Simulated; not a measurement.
# SrTlF3: one candidate of a structure search, part 2 of 4

The task: take a trial cell of SrTlF3 to zero force and stress.

DFT PBE, scalar-relativistic, plane waves, PAW. Earlier steps stand in the parts before.

### 3 Coarse relaxation

input.yaml

```yaml
crystal:
  lattice:
    - [4.13996513, 0.0, 0.0]
    - [-2.06998257, 3.58531498, 0.0]
    - [0.0, 0.0, 7.01537]
  atoms:
    - { symbol: Sr, position: [0.0, 0.0, 0.0] }
    - { symbol: Tl, position: [0.0, 0.0, 0.5] }
    - { symbol: F, position: [0.5, 0.0, 0.0] }
    - { symbol: F, position: [0.0, 0.5, 0.0] }
    - { symbol: F, position: [0.5, 0.5, 0.0] }
basis:
  ecutwfc: 420
kpoints:
  mp_grid: { grid: [6, 6, 4] }
hamiltonian:
  xc: pbe
scf:
  occupations: { method: gaussian, width: 0.1 }
  lower_state_search: "off"
output:
  forces: true
  stress: true
  eigenvalues: true
relax:
  adjacent_minimum: "off"
  f_tol: 0.04
  max_steps: 70
  cell: { stress_tol: 0.4 }
```

On the command line:

```console
dft run input.yaml --threads 1 --pin off --max-ram 2560MiB --backend cpu --events-out ev --progress --plain --runs-dir out
```

Log:

```text
Warning: RAYON_NUM_THREADS=1 ignored (pool sized by the plan → 1); use --threads N
Engine: dft, x86_64-unknown-linux-gnu
Pseudopotentials: kind: paw
Pseudopotential: Sr, paw, valence charge 10, recommended cutoff 420 eV (normal), Sr.paw
Pseudopotential: Tl, paw, valence charge 13, recommended cutoff 420 eV (normal), Tl.paw
Pseudopotential: F, paw, valence charge 7, recommended cutoff 420 eV (normal), F.paw
Functional definition: PBE
  parameter kappa = 0.804
  parameter beta = 0.06672455060314922
  exchange = pbe_x(kappa = kappa, mu = beta*pi^2/3)
  correlation = pbe_c(beta = beta)
Crystal: 5 atoms, lattice volume = 104.130 Å³
Basis set: ecut = 420 eV, 2027 PW (Γ), exchange–correlation on 60×60×96 points (8 copies of the dense FFT grid, shifted against one another)
Bands: 27, of which v1, the nominal top of the filled ones, is band 22 counted from 1 (21 counted from 0)
Symmetry: 24 space group operations
Space group: P6/mmm (ITA 191), of the structure as read, at distance tolerance 4.7e-5 Å
k-points: 21 of 144
Non-local potential: Sr, projectors of the file, l = 0: 3, l = 1: 2, l = 2: 2
Non-local potential: Tl, projectors of the file, l = 0: 2, l = 1: 2, l = 2: 2, l = 3: 1
Non-local potential: F, projectors of the file, l = 0: 2, l = 1: 2, l = 2: 1
PAW form: soft (Blöchl's): semilocal exchange-correlation on the pseudo side does not see the compensation charge
PAW one-centre angular grid: Sr, 110 points (default); XC on 64 Gauss nodes
PAW one-centre angular grid: Tl, 590 points (default); XC on 64 Gauss nodes
PAW one-centre angular grid: F, 110 points (default); XC on 64 Gauss nodes
Initial density: superposition of atomic densities (neutral atoms: chi_scale 0, normalization atom), corrected by the library's trained network
Initial wavefunctions: pseudopotential atomic-orbital guess
Functional: x = pbe(κ = 0.804, μ = 0.2195149727645171), c = pbe(β = 0.06672455060314922)
SCF iter   1: F=—  HF=-17409.882871 eV  |F-HF|=—  |Δ(HF+E_count)|=         —  Δρ=2.35e-2  dr2=1.21e0  ethr=1.77e-3  ⟨swp⟩=6.9  Hψ=3107  notcnv=0
preconditioner: auto → LDOS  [metal: Δε(μ)=0.063 eV  Ē_g=13.402 eV  σ=0.100 eV  W_gap=0.34  n_scr=22 (ndim 8)  ℏωp=23.6 eV  f_vac=0.190  D(μ)=4.46/eV (n_scr^D=36)  β→1.0]
SCF iter   2: F=—  HF=-17409.795769 eV  |F-HF|=—  |Δ(HF+E_count)|=   8.71e-2  Δρ=9.47e-3  dr2=7.70e-2  ethr=1.77e-3  ⟨swp⟩=2.0  Hψ=819  notcnv=0  defer=12
SCF iter   3: F=—  HF=-17409.829314 eV  |F-HF|=—  |Δ(HF+E_count)|=   3.35e-2  Δρ=3.87e-3  dr2=3.14e-2  ethr=1.75e-4  ⟨swp⟩=2.0  Hψ=809  notcnv=0  defer=12
SCF iter   4: F=—  HF=-17409.827558 eV  |F-HF|=—  |Δ(HF+E_count)|=   1.76e-3  Δρ=1.74e-3  dr2=6.63e-3  ethr=7.14e-5  ⟨swp⟩=1.0  Hψ=555  notcnv=0  defer=12
SCF iter   5: F=—  HF=-17409.827178 eV  |F-HF|=—  |Δ(HF+E_count)|=   3.80e-4  Δρ=3.16e-4  dr2=1.53e-4  ethr=1.51e-5  ⟨swp⟩=1.0  Hψ=555  notcnv=0  defer=12
SCF iter   6: F=—  HF=-17409.827158 eV  |F-HF|=—  |Δ(HF+E_count)|=   2.03e-5  Δρ=2.09e-4  dr2=1.04e-4  ethr=3.47e-7  ⟨swp⟩=2.0  Hψ=761  notcnv=0  defer=12
SCF iter   7: F=—  HF=-17409.827153 eV  |F-HF|=—  |Δ(HF+E_count)|=   4.81e-6  Δρ=2.17e-5  dr2=3.14e-7  ethr=2.36e-7  ⟨swp⟩=1.0  Hψ=555  notcnv=0  defer=12
SCF iter   8: F=—  HF=-17409.827280 eV  |F-HF|=—  |Δ(HF+E_count)|=   1.27e-4  Δρ=1.79e-5  dr2=6.74e-7  ethr=2.27e-10  ⟨swp⟩=9.3  Hψ=3023  notcnv=0
SCF iter   9: F=—  HF=-17409.827280 eV  |F-HF|=—  |Δ(HF+E_count)|=   6.87e-8  Δρ=1.39e-5  dr2=5.38e-7  ethr=7.14e-10  ⟨swp⟩=2.0  Hψ=647  notcnv=0
SCF iter  10: F=-17409.827280 eV  HF=-17409.827280 eV  |F-HF|=1.14e-8  |Δ(HF+E_count)|=   1.70e-8  Δρ=2.34e-6  dr2=1.41e-8  ethr=2.27e-10  ⟨swp⟩=3.5  Hψ=1951  notcnv=0
SCF 1 converged in 10 iterations: F = -17409.827280 eV  dr2 = 1.41e-8
relax step   1: F+E_penalty+E_count = -17409.82728034 eV  Δ(F+E_penalty+E_count) = +0.000e0 eV  max|allowed force component| = 2.524e-30 eV/Å  Δτ_max = 0.0000 Å  P = +31.868 GPa  Ω = 104.130 Å³  (10 SCF iters, dr2 threshold 1.00e-7 eV, accepted)
Crystal: 5 atoms, lattice volume = 114.960 Å³
Basis set: ecut = 420 eV, 2273 PW (Γ), exchange–correlation on 60×60×96 points (8 copies of the dense FFT grid, shifted against one another)
Initial density: handed on by an earlier stage of this run
Initial wavefunctions: those handed on with the density
SCF iter   1: F=—  HF=-17412.754242 eV  |F-HF|=—  |Δ(HF+E_count)|=         —  Δρ=4.28e-2  dr2=5.74e0  ethr=3.10e-3  ⟨swp⟩=6.3  Hψ=2615  notcnv=0
preconditioner: auto → Resta (q_TF=auto, 2.325 Å⁻¹)  ε∞=3.8  [insulator: Δε(μ)=0.253 eV  Ē_g=13.327 eV  σ=0.100 eV  W_gap=0.92  n_scr=22 (ndim 8)  ℏωp=22.4 eV  f_vac=0.222  D(μ)=0.18/eV (n_scr^D=0)  ε∞_Penn≈3.8]
SCF iter   2: F=—  HF=-17413.692554 eV  |F-HF|=—  |Δ(HF+E_count)|=   9.38e-1  Δρ=1.24e-1  dr2=2.36e1  ethr=3.10e-3  ⟨swp⟩=2.7  Hψ=1284  notcnv=0  defer=16  recentre
preconditioner: auto → LDOS  [metal: Δε(μ)=0.011 eV  Ē_g=12.483 eV  σ=0.100 eV  W_gap=0.06  n_scr=22 (ndim 8)  ℏωp=22.4 eV  f_vac=0.232  D(μ)=3.99/eV (n_scr^D=34)  β→1.0]
SCF iter   3: F=—  HF=-17412.256036 eV  |F-HF|=—  |Δ(HF+E_count)|=    1.44e0  Δρ=3.13e-2  dr2=2.85e0  ethr=3.10e-3  ⟨swp⟩=2.4  Hψ=1274  notcnv=0  defer=6
SCF iter   4: F=—  HF=-17412.126749 eV  |F-HF|=—  |Δ(HF+E_count)|=   1.29e-1  Δρ=1.78e-2  dr2=3.98e-1  ethr=3.10e-3  ⟨swp⟩=1.7  Hψ=754  notcnv=0  defer=10
SCF iter   5: F=—  HF=-17412.097961 eV  |F-HF|=—  |Δ(HF+E_count)|=   2.88e-2  Δρ=9.77e-3  dr2=1.72e-1  ethr=9.05e-4  ⟨swp⟩=1.8  Hψ=765  notcnv=0  defer=4
SCF iter   6: F=—  HF=-17412.086439 eV  |F-HF|=—  |Δ(HF+E_count)|=   1.15e-2  Δρ=7.50e-4  dr2=5.14e-4  ethr=3.91e-4  ⟨swp⟩=1.0  Hψ=563  notcnv=0  defer=4
SCF iter   7: F=—  HF=-17412.086772 eV  |F-HF|=—  |Δ(HF+E_count)|=   3.33e-4  Δρ=1.35e-3  dr2=4.57e-3  ethr=1.17e-6  ⟨swp⟩=2.0  Hψ=1027  notcnv=0  defer=4
SCF iter   8: F=—  HF=-17412.086726 eV  |F-HF|=—  |Δ(HF+E_count)|=   4.55e-5  Δρ=1.12e-3  dr2=2.76e-3  ethr=1.17e-6  ⟨swp⟩=1.6  Hψ=576  notcnv=0  defer=4
SCF iter   9: F=—  HF=-17412.086630 eV  |F-HF|=—  |Δ(HF+E_count)|=   9.67e-5  Δρ=5.17e-4  dr2=6.00e-4  ethr=1.17e-6  ⟨swp⟩=1.0  Hψ=656  notcnv=0  defer=4
SCF iter  10: F=—  HF=-17412.086606 eV  |F-HF|=—  |Δ(HF+E_count)|=   2.36e-5  Δρ=2.39e-4  dr2=1.36e-4  ethr=1.17e-6  ⟨swp⟩=1.0  Hψ=562  notcnv=0  defer=4
SCF iter  11: F=—  HF=-17412.086732 eV  |F-HF|=—  |Δ(HF+E_count)|=   1.26e-4  Δρ=1.09e-4  dr2=3.04e-5  ethr=3.10e-7  ⟨swp⟩=1.0  Hψ=611  notcnv=0  defer=4
SCF iter  12: F=—  HF=-17412.086731 eV  |F-HF|=—  |Δ(HF+E_count)|=   1.22e-6  Δρ=3.43e-5  dr2=2.88e-6  ethr=6.91e-8  ⟨swp⟩=1.0  Hψ=562  notcnv=0  defer=4
SCF iter  13: F=-17412.086730 eV  HF=-17412.086731 eV  |F-HF|=7.52e-8  |Δ(HF+E_count)|=   1.13e-7  Δρ=5.77e-6  dr2=8.41e-8  ethr=1.14e-9  ⟨swp⟩=4.2  Hψ=2089  notcnv=0
SCF 2 converged in 13 iterations: F = -17412.086730 eV  dr2 = 8.41e-8
relax step   2: F+E_penalty+E_count = -17412.08673046 eV  Δ(F+E_penalty+E_count) = -2.259e0 eV  max|allowed force component| = 5.233e-30 eV/Å  Δτ_max = 0.0000 Å  P = +17.169 GPa  Ω = 114.960 Å³  energy of the carried Pulay correction = -2.004e-2 eV  (13 SCF iters, dr2 threshold 5.00e-7 eV, accepted)
Crystal: 5 atoms, lattice volume = 126.599 Å³
Basis set: ecut = 420 eV, 2465 PW (Γ), exchange–correlation on 60×60×96 points (8 copies of the dense FFT grid, shifted against one another)
SCF iter   1: F=—  HF=-17413.795057 eV  |F-HF|=—  |Δ(HF+E_count)|=         —  Δρ=3.83e-2  dr2=4.52e0  ethr=3.10e-3  ⟨swp⟩=6.7  Hψ=2668  notcnv=0
preconditioner: auto → Resta (q_TF=auto, 2.288 Å⁻¹)  ε∞=3.7  [insulator: Δε(μ)=0.324 eV  Ē_g=12.931 eV  σ=0.100 eV  W_gap=0.98  n_scr=22 (ndim 8)  ℏωp=21.4 eV  f_vac=0.251  D(μ)=0.06/eV (n_scr^D=0)  ε∞_Penn≈3.7]
SCF iter   2: F=—  HF=-17414.764516 eV  |F-HF|=—  |Δ(HF+E_count)|=   9.69e-1  Δρ=1.21e-1  dr2=2.54e1  ethr=3.10e-3  ⟨swp⟩=2.6  Hψ=1258  notcnv=0  defer=16  recentre
preconditioner: auto → LDOS  [metal: Δε(μ)=0.068 eV  Ē_g=12.178 eV  σ=0.100 eV  W_gap=0.35  n_scr=22 (ndim 8)  ℏωp=21.4 eV  f_vac=0.262  D(μ)=3.49/eV (n_scr^D=22)  β→1.0]
SCF iter   3: F=—  HF=-17413.414834 eV  |F-HF|=—  |Δ(HF+E_count)|=    1.35e0  Δρ=2.88e-2  dr2=2.47e0  ethr=3.10e-3  ⟨swp⟩=2.2  Hψ=1249  notcnv=0  defer=6
SCF iter   4: F=—  HF=-17413.259678 eV  |F-HF|=—  |Δ(HF+E_count)|=   1.55e-1  Δρ=1.55e-2  dr2=3.45e-1  ethr=3.10e-3  ⟨swp⟩=1.5  Hψ=746  notcnv=0  defer=7
SCF iter   5: F=—  HF=-17413.252091 eV  |F-HF|=—  |Δ(HF+E_count)|=   7.59e-3  Δρ=1.23e-2  dr2=3.14e-1  ethr=7.85e-4  ⟨swp⟩=1.6  Hψ=732  notcnv=0  defer=4
SCF iter   6: F=—  HF=-17413.236395 eV  |F-HF|=—  |Δ(HF+E_count)|=   1.57e-2  Δρ=9.90e-4  dr2=1.34e-3  ethr=7.14e-4  ⟨swp⟩=1.0  Hψ=563  notcnv=0  defer=4
SCF iter   7: F=—  HF=-17413.236820 eV  |F-HF|=—  |Δ(HF+E_count)|=   4.25e-4  Δρ=1.29e-3  dr2=4.28e-3  ethr=3.04e-6  ⟨swp⟩=2.1  Hψ=813  notcnv=0  defer=4
SCF iter   8: F=—  HF=-17413.236833 eV  |F-HF|=—  |Δ(HF+E_count)|=   1.28e-5  Δρ=1.15e-3  dr2=3.11e-3  ethr=3.04e-6  ⟨swp⟩=1.0  Hψ=564  notcnv=0  defer=4
SCF iter   9: F=—  HF=-17413.236770 eV  |F-HF|=—  |Δ(HF+E_count)|=   6.25e-5  Δρ=7.07e-4  dr2=1.19e-3  ethr=3.04e-6  ⟨swp⟩=1.0  Hψ=647  notcnv=0  defer=4
SCF iter  10: F=—  HF=-17413.236723 eV  |F-HF|=—  |Δ(HF+E_count)|=   4.70e-5  Δρ=3.60e-5  dr2=3.54e-6  ethr=2.71e-6  ⟨swp⟩=1.0  Hψ=562  notcnv=0  defer=4
SCF iter  11: F=—  HF=-17413.236833 eV  |F-HF|=—  |Δ(HF+E_count)|=   1.10e-4  Δρ=6.64e-5  dr2=9.57e-6  ethr=8.05e-9  ⟨swp⟩=2.0  Hψ=999  notcnv=0  defer=4
SCF iter  12: F=-17413.236833 eV  HF=-17413.236833 eV  |F-HF|=4.51e-9  |Δ(HF+E_count)|=   3.16e-7  Δρ=3.77e-6  dr2=3.19e-8  ethr=1.14e-9  ⟨swp⟩=4.5  Hψ=2202  notcnv=0
SCF 3 converged in 12 iterations: F = -17413.236833 eV  dr2 = 3.19e-8
relax step   3: F+E_penalty+E_count = -17413.23683290 eV  Δ(F+E_penalty+E_count) = -1.150e0 eV  max|allowed force component| = 1.402e-29 eV/Å  Δτ_max = 0.0000 Å  P = +6.797 GPa  Ω = 126.599 Å³  energy of the carried Pulay correction = -3.949e-2 eV  (12 SCF iters, dr2 threshold 5.00e-7 eV, accepted)
[... 15 lines left out ...]
relax step   4: F+E_penalty+E_count = -17413.52595631 eV  Δ(F+E_penalty+E_count) = -2.891e-1 eV  max|allowed force component| = 3.040e-29 eV/Å  Δτ_max = 0.0000 Å  P = +0.921 GPa  Ω = 134.726 Å³  energy of the carried Pulay correction = -5.186e-2 eV  (11 SCF iters, dr2 threshold 5.00e-7 eV, accepted)
[... 12 lines left out ...]
relax step   5: F+E_penalty+E_count = -17413.54137587 eV  Δ(F+E_penalty+E_count) = -1.542e-2 eV  max|allowed force component| = 7.488e-30 eV/Å  Δτ_max = 0.0000 Å  P = -0.101 GPa  Ω = 135.311 Å³  energy of the carried Pulay correction = -5.259e-2 eV  (7 SCF iters, dr2 threshold 5.00e-7 eV, accepted)
[... 12 lines left out ...]
relax step   6: F+E_penalty+E_count = -17413.54826274 eV  Δ(F+E_penalty+E_count) = -6.887e-3 eV  max|allowed force component| = 2.398e-29 eV/Å  Δτ_max = 0.0000 Å  P = -0.136 GPa  Ω = 133.870 Å³  energy of the carried Pulay correction = -5.027e-2 eV  (7 SCF iters, dr2 threshold 5.00e-7 eV, accepted)
[... 14 lines left out ...]
relax step   7: F+E_penalty+E_count = -17413.96540364 eV  Δ(F+E_penalty+E_count) = -4.171e-1 eV  max|allowed force component| = 3.442e-29 eV/Å  Δτ_max = 0.0000 Å  P = +3.853 GPa  Ω = 133.870 Å³  stress off target by 5.14e0 GPa  SCF on the basis re-selected at this cell (its energy is not comparable with the rows above)  (9 SCF iters)
[... 15 lines left out ...]
relax step   8: F+E_penalty+E_count = -17414.10280120 eV  Δ(F+E_penalty+E_count) = -1.374e-1 eV  max|allowed force component| = 2.688e-29 eV/Å  Δτ_max = 0.0000 Å  P = +1.038 GPa  Ω = 145.720 Å³  energy of the carried Pulay correction = -2.975e-2 eV  (10 SCF iters, dr2 threshold 5.00e-7 eV, accepted)
[... 13 lines left out ...]
relax step   9: F+E_penalty+E_count = -17414.09721514 eV  Δ(F+E_penalty+E_count) = +5.586e-3 eV  max|allowed force component| = 2.867e-29 eV/Å  Δτ_max = 0.0000 Å  P = -0.020 GPa  Ω = 151.474 Å³  energy of the carried Pulay correction = -5.155e-2 eV  (8 SCF iters, dr2 threshold 5.00e-7 eV, accepted)
Basis set: ecut = 420 eV, 2983 PW (Γ), exchange–correlation on 72×72×100 points (8 copies of the dense FFT grid, shifted against one another)
iter 1 solved again at ethr=5.64e-6 eV; its pass at ethr=3.10e-3 eV (dr2=2.48e-3 eV) is discarded
SCF iter   1: F=—  HF=-17414.157390 eV  |F-HF|=—  |Δ(HF+E_count)|=         —  Δρ=1.67e-3  dr2=1.85e-3  ethr=5.64e-6  ⟨swp⟩=2.8  Hψ=4313  notcnv=0
preconditioner: auto → LDOS  [metal: Δε(μ)=0.051 eV  Ē_g=12.025 eV  σ=0.100 eV  W_gap=0.27  n_scr=22 (ndim 8)  ℏωp=19.6 eV  f_vac=0.317  D(μ)=8.97/eV (n_scr^D=96)  β→1.0]
SCF iter   2: F=—  HF=-17414.161166 eV  |F-HF|=—  |Δ(HF+E_count)|=   3.78e-3  Δρ=1.33e-3  dr2=3.15e-3  ethr=4.21e-6  ⟨swp⟩=2.0  Hψ=1010  notcnv=0
SCF iter   3: F=—  HF=-17414.161255 eV  |F-HF|=—  |Δ(HF+E_count)|=   8.86e-5  Δρ=3.01e-4  dr2=2.09e-4  ethr=4.21e-6  ⟨swp⟩=1.3  Hψ=573  notcnv=0
SCF iter   4: F=—  HF=-17414.161270 eV  |F-HF|=—  |Δ(HF+E_count)|=   1.57e-5  Δρ=1.06e-4  dr2=2.39e-5  ethr=4.75e-7  ⟨swp⟩=1.0  Hψ=567  notcnv=0
SCF iter   5: F=—  HF=-17414.161381 eV  |F-HF|=—  |Δ(HF+E_count)|=   1.11e-4  Δρ=6.89e-6  dr2=3.99e-8  ethr=5.43e-8  ⟨swp⟩=2.0  Hψ=793  notcnv=0
SCF iter   6: F=—  HF=-17414.161380 eV  |F-HF|=—  |Δ(HF+E_count)|=   1.23e-6  Δρ=2.35e-6  dr2=1.45e-8  ethr=7.27e-12  ⟨swp⟩=7.8  Hψ=3163  notcnv=0
SCF iter   7: F=-17414.161380 eV  HF=-17414.161380 eV  |F-HF|=8.77e-10  |Δ(HF+E_count)|=   8.34e-9  Δρ=1.12e-6  dr2=1.67e-9  ethr=7.27e-12  ⟨swp⟩=3.3  Hψ=2320  notcnv=0
SCF 10 converged in 7 iterations: F = -17414.161380 eV  dr2 = 1.67e-9
relax step  10: F+E_penalty+E_count = -17414.16138007 eV  Δ(F+E_penalty+E_count) = -6.416e-2 eV  max|allowed force component| = 2.787e-29 eV/Å  Δτ_max = 0.0000 Å  P = +0.354 GPa  Ω = 151.474 Å³  stress off target by 3.79e-1 GPa  SCF on the basis re-selected at this cell (its energy is not comparable with the rows above)  (7 SCF iters)
basis re-selected at this cell: Δ(F+E_penalty+E_count) = -6.416e-2 eV, ΔP = +0.374 GPa vs the last step (what re-selecting the basis moved, of the pressure what is left beyond the Pulay correction that the steps carried, after the strain that the cell walked since its last selection, with what the two solves' SCF thresholds leave and, on support functions, any second-order correction that the steps lacked; it is no measure of the basis error at this ecutwfc). The dense FFT grid was sized anew with the basis: this SCF ran on 36×36×50 points, the steps before it on 32×32×48, so part of this shift can come from that change (see relax.cell in the input reference). This SCF's stress stands 3.79e-1 GPa from its target on what of the cell is left free (relax.cell.stress_tol is 4.00e-1 GPa) and its largest allowed force component is 2.79e-29 eV/Å (relax.f_tol is 4.00e-2 eV/Å): within both
SCF converged after 7 iterations
Free energy (F): -17414.161380 eV
Harris-Foulkes:  -17414.161380 eV  (|F-HF|=8.77e-10)
Internal energy: -17414.116201 eV  (E = F + TS)
E sigma→0 (E₀):  -17414.138791 eV
Entropy (-TS):   -0.045179 eV (-9.036 meV/atom)
Fermi energy:    2.369142 eV
--- Per-component energies (eV) ---
  E_band       = -347.948286
  E_kinetic    = 1192.837296
  E_local      = -5069.770432  (includes V_loc(G=0)·N_el)
  E_nonlocal   = 740.240898
  E_hartree    = 1952.335634
  E_xc         = -642.384880
  E_vxc        = -608.902016  (∫ρ·V_xc dr)
  E_paw        = -13457.218334  (= ΣΔE_a)
  E_vpaw       = -507.033544  (= ΣTr[D̂ρ^β])
  E_aug_tail   = 0.006122  (compensation charges beyond the density's cutoff)
  E_ewald      = -2130.162505
  E_smearing   = -0.045179  (= −TS)
  E_closure    = 0.000000  (closes the sum)
  Σ components = -17414.161380   (vs F -17414.161380, Δ=0.00e0)
--- Forces (eV/Å), atoms counted from 1 ---
  atom   1  Sr     0.00000000     0.00000000     0.00000000
  atom   2  Tl     0.00000000     0.00000000     0.00000000
  atom   3  F     -0.00000000    -0.00000000     0.00000000
  atom   4  F      0.00000000    -0.00000000     0.00000000
  atom   5  F     -0.00000000     0.00000000     0.00000000
  max |Σ_I F_I| component: 2.90e-29 eV/Å
--- Stress (GPa, compression-positive) ---
        0.341845       0.000000       0.000000
        0.000000       0.341845       0.000000
        0.000000       0.000000       0.378532
  P = ⅓ Tr σ = 0.3541 GPa (3.541 kbar)
--- Band table (eV; the first three rows and the last of 21) ---
  k-point 0: bands = ["-30.5175", "-18.4461", "-17.6505", "-17.6505", "-13.0133", "-12.4785", "-12.4785", "-10.6611", "-10.5830", "-10.5830", "-10.5066", "-10.5066", "-4.7312", "-1.0406", "-0.2237", "0.1253", "0.1253", "0.9167", "0.9167", "1.3107", "2.4554", "2.4554", "3.1839", "4.8365", "4.8365", "6.5832", "7.3671"]
  k-point 1: bands = ["-30.5175", "-18.4461", "-17.6505", "-17.6505", "-13.0212", "-12.4788", "-12.4788", "-10.6504", "-10.5824", "-10.5824", "-10.5066", "-10.5066", "-4.7033", "-1.0405", "-0.1704", "0.1260", "0.1260", "0.9162", "0.9162", "1.3110", "2.4557", "2.4557", "2.6582", "4.7809", "4.7809", "6.9479", "8.2070"]
  k-point 2: bands = ["-30.5175", "-18.4461", "-17.6505", "-17.6505", "-13.0290", "-12.4790", "-12.4790", "-10.6398", "-10.5819", "-10.5819", "-10.5066", "-10.5066", "-4.6747", "-1.0405", "-0.1058", "0.1266", "0.1266", "0.9158", "0.9158", "1.3110", "2.2314", "2.4556", "2.4556", "4.7286", "4.7286", "7.1344", "9.1864"]
  k-point 20: bands = ["-30.5069", "-18.2486", "-18.2486", "-17.6249", "-13.0181", "-12.0301", "-12.0301", "-10.6301", "-10.5863", "-10.5863", "-10.4975", "-10.4975", "-4.2374", "-0.5741", "-0.2265", "-0.2265", "0.1691", "0.1691", "0.9266", "0.9559", "0.9559", "2.0526", "2.7698", "2.7698", "2.8780", "8.4104", "8.4104"]
--- Relaxed structure (8 steps of the walk, 8 accepted, 2 SCFs on fresh bases) ---
  F+E_penalty+E_count = -17414.16138007 eV   max|allowed force component| = 2.787e-29 eV/Å   (the final SCF, on the basis selected at the relaxed cell)
  cell:  # Å, volume = 151.4741 Å³
    - [4.911397512450712, 3.4246625740194887e-9, -1.1747402727566436e-26]
    - [-2.455698759191201, 4.2533950121536845, -1.45901521446104e-17]
    - [7.179698638846944e-34, -2.854848635549943e-17, 7.25099216830108]
  atoms:
    - { symbol: Sr, position: [3.468138316283938e-34, 1.9735816221227263e-34, 1.1438752484350054e-37] }
    - { symbol: Tl, position: [-1.925929944387236e-34, 3.851859888774472e-34, 0.5] }
    - { symbol: F, position: [0.5000000000000001, 5.169878828456423e-26, 1.1438738828189823e-37] }
    - { symbol: F, position: [5.551115123125783e-17, 0.5000000000000001, 0.0] }
    - { symbol: F, position: [0.5000000000000001, 0.5, 0.0] }
```

It took 26 s on 1 thread of Intel Xeon 6975P-C (Granite Rapids), shared host; peak memory 0.49 GiB.

Step by step:

```csv
step,E - E(step 1) (eV/cell),largest force component (eV/Å),pressure (GPa),volume (Å³)
1,0.0000,0.0000,31.87,104.13
2,-2.2594,0.0000,17.17,114.96
3,-3.4096,0.0000,6.80,126.60
4,-3.6987,0.0000,0.92,134.73
5,-3.7141,0.0000,-0.10,135.31
6,-3.7210,0.0000,-0.14,133.87
7,-4.1381,0.0000,3.85,133.87
8,-4.2755,0.0000,1.04,145.72
9,-4.2699,0.0000,-0.02,151.47
10,-4.3341,0.0000,0.35,151.47
```

Step 1 is the start. Steps 7, 10 each repeat the geometry before them on a plane-wave basis chosen anew, so the energy can jump there without any move. The walk judges its steps with a correction for the finite basis (Pulay term) that this column leaves out, so accepted steps can climb here and lower ones be refused.

|  | before | after | change |
| --- | --- | --- | --- |
| a (Å) | 4.140 | 4.911 | +18.6 % |
| b (Å) | 4.140 | 4.911 | +18.6 % |
| c (Å) | 7.015 | 7.251 | +3.4 % |
| volume (Å³/atom) | 20.83 | 30.29 | +45.5 % |
| shortest distance (Å) | 2.070 | 2.456 | +18.6 % |
| space group (0.01 Å) | P6/mmm | P6/mmm | same |

The run keeps the 24 symmetry operations of the start, so it could not have lowered the symmetry.

(Continued in part 3 of 4.)
